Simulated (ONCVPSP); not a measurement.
# Pseudopotential generation for xenon: ONCV, LDA (Perdew-Zunger)

Task: generate the file, and judge it by its errors in other configurations, its logarithmic derivatives, its ghosts and its cutoff.

The numbers are computed with ONCVPSP 4.0.1 (LDA (Perdew-Zunger), fully relativistic, spin-unpolarised reference atom).

## Step 1: The design

Typed settings, in words:

```json
{
 "element": "xenon (Xe, Z = 54)",
 "type": "optimised norm-conserving Vanderbilt (ONCV)",
 "frozen core": "[Ar] 3d10",
 "valence charge": "26",
 "reference configuration": "4s2 4p6 4d10 5s2 5p5 (charge +1)",
 "partial waves": "4s+5s: rc 1.10 bohr, ncon 4, nbas 8, qcut 13.7 1/bohr, 2 projectors; 4p+5p: rc 1.10 bohr, ncon 4, nbas 8, qcut 14.3 1/bohr, 2 projectors; 4d: rc 1.05 bohr, ncon 4, nbas 9, qcut 16.4 1/bohr, 2 projectors, debl 0.6 Ha",
 "local potential": "polynomial inside 0.65 bohr (lpopt 5, dvloc0 0 Ha)",
 "core correction": "polynomial model core, fcfact 0.7"
}
```

The outer shells as boxes (Hund's rule for the drawing; the calculation is spin-unpolarised):

```
[Ar] core
3d [↑↓][↑↓][↑↓][↑↓][↑↓]
4s [↑↓]
4p [↑↓][↑↓][↑↓]
4d [↑↓][↑↓][↑↓][↑↓][↑↓]
5s [↑↓]
5p [↑↓][↑↓][↑ ]
```

An earlier all-electron run gives the scale for the radii.

All-electron outer shells of the reference configuration (LDA (Perdew-Zunger), scalar-relativistic, ld1.x):

| shell | level (eV) | outermost node (bohr) | outermost maximum (bohr) |
| --- | --- | --- | --- |
| 3p | -926.43 | 0.12 | 0.27 |
| 3d | -664.01 | – | 0.23 |
| 4s | -207.06 | 0.36 | 0.66 |
| 4p | -151.09 | 0.36 | 0.69 |
| 4d | -69.49 | 0.34 | 0.75 |
| 5s | -29.33 | 0.85 | 1.61 |
| 5p | -17.18 | 0.92 | 1.87 |

## Step 2: Generating the potential

Xe.dat reads:

```
# ATOM AND REFERENCE CONFIGURATION
# atsym  z   nc   nv     iexc    psfile
  Xe 54.00    6    5        3      upf
#
#   n    l    f
    1    0    2.00
    2    0    2.00
    2    1    6.00
    3    0    2.00
    3    1    6.00
    3    2   10.00
    4    0    2.00
    4    1    6.00
    4    2   10.00
    5    0    2.00
    5    1    5.00
#
# PSEUDOPOTENTIAL AND OPTIMIZATION
# lmax
    2
#
#   l,   rc,      ep,       ncon, nbas, qcut
    0    1.10    0.00    4    8   13.70
    1    1.10    0.00    4    8   14.30
    2    1.05    0.00    4    9   16.40
#
# LOCAL POTENTIAL
# lloc, lpopt,  rc(5),   dvloc0
    4    5    0.65    0.00
#
# VANDERBILT-KLEINMAN-BYLANDER PROJECTORs
# l, nproj, debl
    0    2    0.70
    1    2    1.00
    2    2    0.60
#
# MODEL CORE CHARGE
# icmod, fcfact, rcfact
    1    0.70    0.00
#
# LOG DERIVATIVE ANALYSIS
# epsh1, epsh2, depsh
   -9.00    5.00    0.04
#
# OUTPUT GRID
# rlmax, drl
    6.00    0.01
#
# TEST CONFIGURATIONS
# ncnf
    4
# nvcnf
#   n    l    f
    5
    4    0    2.00
    4    1    6.00
    4    2   10.00
    5    0    2.00
    5    1    6.00
#
    5
    4    0    2.00
    4    1    6.00
    4    2   10.00
    5    0    2.00
    5    1    4.00
#
    5
    4    0    2.00
    4    1    6.00
    4    2   10.00
    5    0    2.00
    5    1    3.00
#
    5
    4    0    1.00
    4    1    6.00
    4    2   10.00
    5    0    2.00
    5    1    6.00
#
```

On the command line:

```bash
$ oncvpspr.x < Xe.dat > Xe.out
```

Output in Xe.out (without the consistency checks and plot data):

```text
ONCVPSP  (Optimized Norm-Conservinng Vanderbilt PSeudopotential)
relativistic version 4.0.1

#   n    l    f        energy (Ha)
    1    0    2.00    -1.2612325D+03
    2    0    2.00    -1.9657050D+02
    2    1    6.00    -1.7287655D+02    -1.8479072D+02
    3    0    2.00    -4.0486609D+01
    3    1    6.00    -3.3319987D+01    -3.5581936D+01
    3    2   10.00    -2.4178826D+01    -2.4657420D+01
    4    0    2.00    -7.6016651D+00
    4    1    6.00    -5.4087075D+00    -5.8641367D+00
    4    2   10.00    -2.5211073D+00    -2.5945804D+00
    5    0    2.00    -1.0768903D+00
    5    1    5.00    -6.1518191D-01    -6.6738722D-01

Reference configufation results
  iterations    22
  all-electron total energy (Ha)   -7.44385874D+03

Begin loop to  construct optimized pseudo wave functions
and semi-local pseudopoentials for all angular momenta

Calculating optimized projector #   1

 for l=   0

    Fraction of norm inside rc  0.933911
    Optimizing pswf for qcut=  13.70 a_B^-1,  ecut=  93.78 Ha
    Residual kinetic energy error=  1.07D-07 Ha

    Energy error per electron        Cutoff
         Ha          eV             Ha
         0.01000     0.27211       49.75
         0.00100     0.02721       61.20
         0.00010     0.00272       70.86
         0.00001     0.00027       79.12

Calculating optimized projector #   2

 for l=   0

    Fraction of norm inside rc  0.088292
    Optimizing pswf for qcut=  13.70 a_B^-1,  ecut=  93.78 Ha
    Residual kinetic energy error=  9.63D-08 Ha

    Energy error per electron        Cutoff
         Ha          eV             Ha
         0.01000     0.27211       46.29
         0.00100     0.02721       59.59
         0.00010     0.00272       70.70
         0.00001     0.00027       79.93

Calculating optimized projector #   1

 for l=   1

    Fraction of norm inside rc  0.885247
    Optimizing pswf for qcut=  14.30 a_B^-1,  ecut= 102.27 Ha
    Residual kinetic energy error=  1.03D-07 Ha

    Energy error per electron        Cutoff
         Ha          eV             Ha
         0.01000     0.27211       49.25
         0.00100     0.02721       65.18
         0.00010     0.00272       77.11
         0.00001     0.00027       86.29

Calculating optimized projector #   2

 for l=   1

    Fraction of norm inside rc  0.053803
    Optimizing pswf for qcut=  14.30 a_B^-1,  ecut= 102.27 Ha
    Residual kinetic energy error=  8.39D-08 Ha

    Energy error per electron        Cutoff
         Ha          eV             Ha
         0.01000     0.27211       26.38
         0.00100     0.02721       58.72
         0.00010     0.00272       73.74
         0.00001     0.00027       85.16

Calculating optimized projector #   1

 for l=   1

    Fraction of norm inside rc  0.906855
    Optimizing pswf for qcut=  14.30 a_B^-1,  ecut= 102.27 Ha
    Residual kinetic energy error=  1.02D-07 Ha

    Energy error per electron        Cutoff
         Ha          eV             Ha
         0.01000     0.27211       46.79
         0.00100     0.02721       64.13
         0.00010     0.00272       76.53
         0.00001     0.00027       85.99

Calculating optimized projector #   2

 for l=   1

    Fraction of norm inside rc  0.058896
    Optimizing pswf for qcut=  14.30 a_B^-1,  ecut= 102.27 Ha
    Residual kinetic energy error=  1.21D-07 Ha

    Energy error per electron        Cutoff
         Ha          eV             Ha
         0.01000     0.27211       23.84
         0.00100     0.02721       58.59
         0.00010     0.00272       74.24
         0.00001     0.00027       85.83

WARNING wellstate: negative energy specified for n= 5 l=  2
WARNING scattering state with energy  0.25000000
WARNING will be used for the first projector

   Wellstate for l =  2  n =  5 kap= -3
     eigenvalue =   0.2500
     asymptotic potential =   0.7500
     half-point radius =  2.5871

Calculating optimized projector #   1

 for l=   2

    Fraction of norm inside rc  0.728875
    Optimizing pswf for qcut=  16.40 a_B^-1,  ecut= 134.42 Ha
    Residual kinetic energy error=  8.89D-09 Ha

    Energy error per electron        Cutoff
         Ha          eV             Ha
         0.01000     0.27211       51.47
         0.00100     0.02721       65.97
         0.00010     0.00272       79.92
         0.00001     0.00027       92.94

Calculating optimized projector #   2

 for l=   2

    Fraction of norm inside rc  0.058235
    Optimizing pswf for qcut=  16.40 a_B^-1,  ecut= 134.42 Ha
    Residual kinetic energy error=  2.27D-09 Ha

    Energy error per electron        Cutoff
         Ha          eV             Ha
         0.01000     0.27211       41.42
         0.00100     0.02721       56.74
         0.00010     0.00272       72.14
         0.00001     0.00027       86.80

   Wellstate for l =  2  n =  5 kap=  2
     eigenvalue =  -1.9946

Calculating optimized projector #   1

 for l=   2

    Fraction of norm inside rc  0.740061
    Optimizing pswf for qcut=  16.40 a_B^-1,  ecut= 134.42 Ha
    Residual kinetic energy error=  9.32D-09 Ha

    Energy error per electron        Cutoff
         Ha          eV             Ha
         0.01000     0.27211       52.82
         0.00100     0.02721       67.84
         0.00010     0.00272       81.89
         0.00001     0.00027       95.02

Calculating optimized projector #   2

 for l=   2

    Fraction of norm inside rc  0.057627
[... 134 lines left out ...]

Ghost test for J = L + 1/2

 Testing for bound ghosts
   n   l    E NL Schr. Eq   E Basis Diag.   E Cutoff

   1   0       -7.601703       -7.601701    216.85
       0                       -2.761799    216.85  WARNING - GHOST(-)
   2   0       -1.076822       -1.012241    216.85

   2   1       -5.408732       -5.408728    249.56
   3   1       -0.615153       -0.453148    249.56

   3   2       -2.521160       -2.520605    400.44

 Testing for highly-localized positive-energy ghosts
       l    <radius>/rc     E Basis Diag.   E Cutoff

Ghost test for J = L - 1/2

 Testing for bound ghosts
   n   l    E NL Schr. Eq   E Basis Diag.   E Cutoff

   1   0       -7.601703       -7.601701    216.85
       0                       -2.761799    216.85  WARNING - GHOST(-)
   2   0       -1.076822       -1.012241    216.85

   2   1       -5.864133       -5.864129    249.56
   3   1       -0.667313       -0.531111    249.56

   3   2       -2.594540       -2.594062    400.44

 Testing for highly-localized positive-energy ghosts
       l    <radius>/rc     E Basis Diag.   E Cutoff

Test configuration 0

   n   l kap    f        eae           eps        diff
   1   0  -1  2.0000-1261.23252047
   2   0  -1  2.0000 -196.57049655
   2   1  -2  4.0000 -172.87654635
   2   1   1  2.0000 -184.79072117
   3   0  -1  2.0000  -40.48660881
   3   1  -2  4.0000  -33.31998726
   3   1   1  2.0000  -35.58193584
   3   2  -3  6.0000  -24.17882572
   3   2   2  4.0000  -24.65742035
   4   0  -1  2.0000   -7.60166512   -7.60170338   -3.83E-05
   4   1  -2  4.0000   -5.40870754   -5.40873233   -2.48E-05
   4   1   1  2.0000   -5.86413668   -5.86413300    3.68E-06
   4   2  -3  6.0000   -2.52110734   -2.52115985   -5.25E-05
   4   2   2  4.0000   -2.59458041   -2.59454002    4.04E-05
   5   0  -1  2.0000   -1.07689028   -1.07682218    6.81E-05
   5   1  -2  3.3333   -0.61518191   -0.61515317    2.87E-05
   5   1   1  1.6667   -0.66738722   -0.66731305    7.42E-05

    Total energies and differences
      AE_ref= -7.44385874E+03  AE_tst= -7.44385874E+03  dif=  0.00E+00
      PS_ref= -3.29024131E+02  PS_tst= -3.29024131E+02  dif= -3.98E-13
      PSP excitation error=  3.98E-13

Test configuration 1

   n   l kap    f        eae           eps        diff
   1   0  -1  2.0000-1260.85698554
   2   0  -1  2.0000 -196.19695203
   2   1  -2  4.0000 -172.50277964
   2   1   1  2.0000 -184.41685364
   3   0  -1  2.0000  -40.11409992
   3   1  -2  4.0000  -32.94747120
   3   1   1  2.0000  -35.20935924
   3   2  -3  6.0000  -23.80627621
   3   2   2  4.0000  -24.28485339
   4   0  -1  2.0000   -7.23131169   -7.23132940   -1.77E-05
   4   1  -2  4.0000   -5.03872880   -5.03876146   -3.27E-05
   4   1   1  2.0000   -5.49397405   -5.49395669    1.74E-05
   4   2  -3  6.0000   -2.15226136   -2.15234966   -8.83E-05
   4   2   2  4.0000   -2.22561854   -2.22561197    6.57E-06
   5   0  -1  2.0000   -0.73342948   -0.73337580    5.37E-05
   5   1  -2  4.0000   -0.29395384   -0.29393795    1.59E-05
   5   1   1  2.0000   -0.34055018   -0.34049190    5.83E-05

    Total energies and differences
      AE_ref= -7.44385874E+03  AE_tst= -7.44432675E+03  dif= -4.68E-01
      PS_ref= -3.29024131E+02  PS_tst= -3.29492104E+02  dif= -4.68E-01
      PSP excitation error= -3.64E-05

Test configuration 2

   n   l kap    f        eae           eps        diff
   1   0  -1  2.0000-1261.65756984
   2   0  -1  2.0000 -196.99204995
   2   1  -2  4.0000 -173.29847954
   2   1   1  2.0000 -185.21283008
   3   0  -1  2.0000  -40.90625519
   3   1  -2  4.0000  -33.73964229
   3   1   1  2.0000  -36.00170388
   3   2  -3  6.0000  -24.59855777
   3   2   2  4.0000  -25.07718505
   4   0  -1  2.0000   -8.01726560   -8.01735273   -8.71E-05
   4   1  -2  4.0000   -5.82360541   -5.82362821   -2.28E-05
   4   1   1  2.0000   -6.27937789   -6.27941180   -3.39E-05
   4   2  -3  6.0000   -2.93402742   -2.93402602    1.40E-06
   4   2   2  4.0000   -3.00769994   -3.00760920    9.07E-05
   5   0  -1  2.0000   -1.45376373   -1.45368345    8.03E-05
   5   1  -2  2.6667   -0.96835277   -0.96831236    4.04E-05
   5   1   1  1.3333   -1.02643042   -1.02634321    8.72E-05

    Total energies and differences
      AE_ref= -7.44385874E+03  AE_tst= -7.44305097E+03  dif=  8.08E-01
      PS_ref= -3.29024131E+02  PS_tst= -3.28216405E+02  dif=  8.08E-01
      PSP excitation error=  5.04E-05

Test configuration 3

   n   l kap    f        eae           eps        diff
   1   0  -1  2.0000-1262.12550634
   2   0  -1  2.0000 -197.45482287
   2   1  -2  4.0000 -173.76180503
   2   1   1  2.0000 -185.67641412
   3   0  -1  2.0000  -41.36612918
   3   1  -2  4.0000  -34.19952588
   3   1   1  2.0000  -36.46176026
   3   2  -3  6.0000  -25.05857165
   3   2   2  4.0000  -25.53724895
   4   0  -1  2.0000   -8.47094619   -8.47111538   -1.69E-04
   4   1  -2  4.0000   -6.27621009   -6.27623872   -2.86E-05
   4   1   1  2.0000   -6.73250720   -6.73260709   -9.99E-05
   4   2  -3  6.0000   -3.38373624   -3.38366106    7.52E-05
   4   2   2  4.0000   -3.45769811   -3.45753902    1.59E-04
   5   0  -1  2.0000   -1.85736023   -1.85727193    8.83E-05
   5   1  -2  2.0000   -1.34733787   -1.34728879    4.91E-05
   5   1   1  1.0000   -1.41153846   -1.41144361    9.49E-05

    Total energies and differences
      AE_ref= -7.44385874E+03  AE_tst= -7.44187471E+03  dif=  1.98E+00
      PS_ref= -3.29024131E+02  PS_tst= -3.27040212E+02  dif=  1.98E+00
      PSP excitation error=  1.11E-04

Test configuration 4

   n   l kap    f        eae           eps        diff
   1   0  -1  2.0000-1261.78312702
   2   0  -1  2.0000 -197.07021288
   2   1  -2  4.0000 -173.37861719
   2   1   1  2.0000 -185.29471950
   3   0  -1  2.0000  -40.96308727
   3   1  -2  4.0000  -33.79583838
   3   1   1  2.0000  -36.05970673
   3   2  -3  6.0000  -24.65622112
   3   2   2  4.0000  -25.13532288
   4   0  -1  1.0000   -7.95910381   -7.96092359   -1.82E-03
   4   1  -2  4.0000   -5.74431974   -5.74525517   -9.35E-04
   4   1   1  2.0000   -6.21049135   -6.21218862   -1.70E-03
   4   2  -3  6.0000   -2.82011746   -2.81945178    6.66E-04
   4   2   2  4.0000   -2.89735362   -2.89666252    6.91E-04
   5   0  -1  2.0000   -1.15859515   -1.15855633    3.88E-05
   5   1  -2  4.0000   -0.66648544   -0.66649167   -6.23E-06
   5   1   1  2.0000   -0.72506520   -0.72507031   -5.11E-06

    Total energies and differences
      AE_ref= -7.44385874E+03  AE_tst= -7.43673733E+03  dif=  7.12E+00
      PS_ref= -3.29024131E+02  PS_tst= -3.21901776E+02  dif=  7.12E+00
      PSP excitation error= -9.42E-04
```

Run time: 7.4 s. Hardware: 1 thread, shared host.

The projector energies used in the d channel were -2.521, 0.250 Ha (j = l + 1/2); the program set a typed value aside.

Densities times 4π (e/bohr³); a dash where the program caps the true core:

```csv
r (bohr),pseudo valence,true core,model core
0.055,1.052,–,1094
0.165,8.487,–,978.1
0.275,28.02,885,618
0.385,54.05,243.9,230.8
0.495,70.91,50.78,50.78
0.605,69.37,9.443,9.443
0.715,54.37,1.669,1.669
0.825,36.47,0.2912,0.2912
0.935,22.38,0.05078,0.05078
1.045,13.4,0.008942,0.008942
1.155,8.265,0.001603,0.001603
1.265,5.436,0.0002907,0.0002907
1.375,3.855,5.353e-05,5.353e-05
```

## Step 3: The configuration tests of the same run

The tests as a table, with energies relative to 4s2 4p6 4d10 5s2 5p5.

| valence configuration | charge | ΔE all-electron (eV) | error AE − PS (meV) |
| --- | --- | --- | --- |
| 4s2 4p6 4d10 5s2 5p6 | 0 | -12.735 | -1.0 |
| 4s2 4p6 4d10 5s2 5p4 | +2 | 21.981 | +1.4 |
| 4s2 4p6 4d10 5s2 5p3 | +3 | 53.988 | +3.0 |
| 4s1 4p6 4d10 5s2 5p6 | +1 | 193.784 | -26 |

## Step 4: Logarithmic derivatives

Taken from the files of the generation run. The phase is arctan(r·R′/R) of the radial function R, unwrapped, with energies in Ha. A pole is an energy at which the radial function vanishes at the test radius. The pseudo phase is shifted by a multiple of π to meet the all-electron one at the reference energy. Levels narrower than the energy grid can be missing from the poles. Where the grid stepped over a known ghost or core level, its pole and its step of π were put in at the level's energy. The last column is the largest difference on the grid between −0.5 and +0.5 Ha.

| channel | radius (bohr) | reference (Ha) | poles AE | poles PS | energies with phases within 0.05 rad (Ha) | largest difference near zero (rad) |
| --- | --- | --- | --- | --- | --- | --- |
| s | 1.12 | -1.08 | -6.33 | -6.33, -2.76 | above -2.8 | 0.000 |
| p3/2 | 1.12 | -0.62 | -3.66 | -3.66 | the whole range | 0.000 |
| p1/2 | 1.12 | -0.67 | -4.36 | -4.36 | the whole range | 0.000 |
| d5/2 | 1.07 | -2.52 | 0.43 | 0.43 | the whole range | 0.000 |
| d3/2 | 1.07 | -2.59 | 0.26 | 0.26 | the whole range | 0.000 |

Phases (rad) along the scan:

```csv
E (Ha),s AE,s PS,d5/2 AE,d5/2 PS
-8.96,-0.190,2.951,1.170,1.170
-8.24,-1.022,2.119,1.124,1.124
-7.52,-1.357,1.785,1.061,1.060
-6.80,-1.509,1.633,0.969,0.969
-6.08,-1.598,1.544,0.824,0.824
-5.36,-1.660,1.481,0.576,0.576
-4.64,-1.711,1.430,0.136,0.136
-3.92,-1.758,1.384,-0.459,-0.459
-3.20,-1.804,1.337,-0.919,-0.919
-2.48,-1.855,-1.855,-1.183,-1.183
-1.76,-1.914,-1.914,-1.339,-1.339
-1.04,-1.989,-1.989,-1.439,-1.439
-0.32,-2.091,-2.091,-1.512,-1.512
0.40,-2.238,-2.237,-1.569,-1.569
1.12,-2.466,-2.465,-1.617,-1.617
1.84,-2.822,-2.821,-1.661,-1.661
2.56,-3.293,-3.291,-1.704,-1.704
3.28,-3.723,-3.721,-1.750,-1.750
4.00,-4.013,-4.013,-1.800,-1.800
4.72,-4.197,-4.196,-1.860,-1.861
```

## Step 5: Convergence and ghost test

Read off the output, the cutoffs (Ha) at which the residual kinetic energy of the hardest occupied pseudo-wave falls to 1 and 0.1 mHa per electron: 68 Ha and 82 Ha.

The program's own ghost test: GHOST(-) flagged for s at -75.2 eV; no localised positive-energy state flagged.

Cutoff (Ha) at which the first wave of each channel reaches a given error (Ha per electron):

```csv
error,s,p,d
1.0e-02,49.7,49.3,51.5
3.2e-03,55.7,57.8,58.7
1.0e-03,61.2,65.2,66.0
3.2e-04,66.3,71.6,72.7
1.0e-04,70.9,77.1,79.9
3.2e-05,74.9,82.1,86.2
1.0e-05,79.1,86.3,92.9
```

## Step 6: Summary of results

```
                                                quantity                              value
  cutoffs for 1 and 0.1 mHa per electron, occupied waves                    68 Ha and 82 Ha
                                            bound ghosts                     s at -75.15 eV
                                          GHOST(+) flags                               none
                            largest test error (AE − PS)  -26 meV, for 4s1 4p6 4d10 5s2 5p6
largest phase difference near zero energy, channels read                          0.000 rad
 rms error of d²Exc/dn², without and with the model core                  7.07 and 4.29 mHa
                 projector energies reset by the program                d: -2.521, 0.250 Ha
```

What this shows: It has a bound ghost (s), which would be filled ahead of the true valence states and rules the file out. By total energies transferability is fair: the largest error is 26 meV on 193.8 eV, for 4s1 4p6 4d10 5s2 5p6. It counts as very hard, with 68 Ha needed at the looser tolerance. Near zero energy the phases of the channels with partial waves agree within 0.001 rad. The pseudo curves have a pole that the atom lacks: s at -2.76 Ha.
